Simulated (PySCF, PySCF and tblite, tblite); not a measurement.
# C₈H₈O: a path driven as a shift of bonds, and NMR exchange

An exercise on one series of results from a longer session: the logs are not shown, and one member is left open.

Programs: PySCF 2.14.0 with density-fitted response routines of our own, and tblite 0.8.0. All values are computed, except where a source is named. Atoms count from 0 throughout.

### The starting structure

17 atoms, charge 0, multiplicity 1; geometry from: force field or distance geometry start.

Bonds of the start (Å): C0–C1 1.34, C0–C6 1.48, C0–H9 1.11, C1–C2 1.48, C1–H10 1.08, C2–C3 1.49, C2–C8 1.49, C2–H11 1.12, C3–C4 1.50, C3–C8 1.50, C3–H12 1.09, C4–C5 1.32, C4–H13 1.10, C5–C6 1.48, C5–H14 1.09, C6–H15 1.12, C6–O7 1.38, C8–H16 1.10, O7–C8 1.36.

Set-up of the first run:

The job: settings as JSON, then the geometry in Å.

```
{"job": {"xc": "GFN2-xTB", "basis": "xTB", "kind": "relax"}, "charge": 0, "multiplicity": 1}
C     -1.008400     0.005600    -0.523300
C     -0.964000    -0.105500    -1.853900
C      0.305300    -0.538000    -2.469200
C      1.606300     0.141600    -2.189400
C      1.650000     1.269100    -1.202400
C      1.095600     1.101500    -0.014200
C      0.262500    -0.097400     0.222600
O      0.981800    -1.188000    -0.236800
C      1.292000    -1.187800    -1.562600
H     -1.987000     0.177900    -0.028800
H     -1.820100     0.096500    -2.484100
H      0.217900    -0.961100    -3.498500
H      2.285300     0.207800    -3.040500
H      2.123200     2.226300    -1.458800
H      1.229900     1.808500     0.805600
H      0.099100    -0.221500     1.322000
H      1.757400    -2.115600    -1.937700
```

On the command line:

```console
$ OMP_NUM_THREADS=1 python ens_run.py task.json out
```

One launch serves the whole session.

Among the steps run: GFN2-xTB relaxation, start minimum; Relaxed scan, to the middle; Relaxed scan, from the middle, back; Relaxed scan, from the middle, on; Nudged elastic band, leg 1; Saddle search, leg 1; DFT refinement, start: PBE0-D3(BJ)/def2-SVP; Shieldings, start: CAM-B3LYP/pcSseg-1; Shieldings, saddle of leg 1: CAM-B3LYP/pcSseg-1; The path in numbers; Shieldings, start: PBE0/cc-pVDZ; Single-point energy, saddle of leg 1: PBE0/cc-pVDZ; Second level: PBE0/cc-pVDZ + D3(BJ).

One table of the session follows, with a row left open; its other results are not shown here.

It belongs to the step «Second level: PBE0/cc-pVDZ + D3(BJ)». Barriers by level (kcal/mol; entropies in cal/(mol K)). Zero-point and thermal terms come from xTB in every row. ΔG‡ leaves symmetry out; the rate counts one path; effective ΔG‡, where given, is the barrier that would give that rate by Eyring's equation alone:

```
                      level    ΔE‡  with zero-point    ΔH‡  ΔG‡ (298 K)  k at 298 K (1/s)
                   GFN2-xTB      ?                ?      ?            ?                 ?
       PBE0-D3(BJ)/def2-SVP   9.92             8.71   8.54         8.88           1.9e+06
CAM-B3LYP/pcSseg-1 + D3(BJ)  11.43            10.22  10.05        10.39           1.5e+05
      PBE0/cc-pVDZ + D3(BJ)   8.74             7.53   7.37         7.71           1.4e+07
```

**Question.** Estimate the row for GFN2-xTB.

As computed: ΔE‡: 11.37; with zero-point: 10.16; ΔH‡: 10.00; ΔG‡ (298 K): 10.34; k at 298 K (1/s): 1.6e+05. In the column «ΔE‡» it lies between PBE0-D3(BJ)/def2-SVP (9.92) and CAM-B3LYP/pcSseg-1 + D3(BJ) (11.43).

Cost (inputs of 17 atoms), wall time on one thread of Arm Neoverse V1: PBE0/cc-pVDZ NMR shielding in PySCF, 25 s; CAM-B3LYP/pcSseg-1 NMR shielding in PySCF (2 runs), 41 s each. The hosts were shared, so the times are rough.
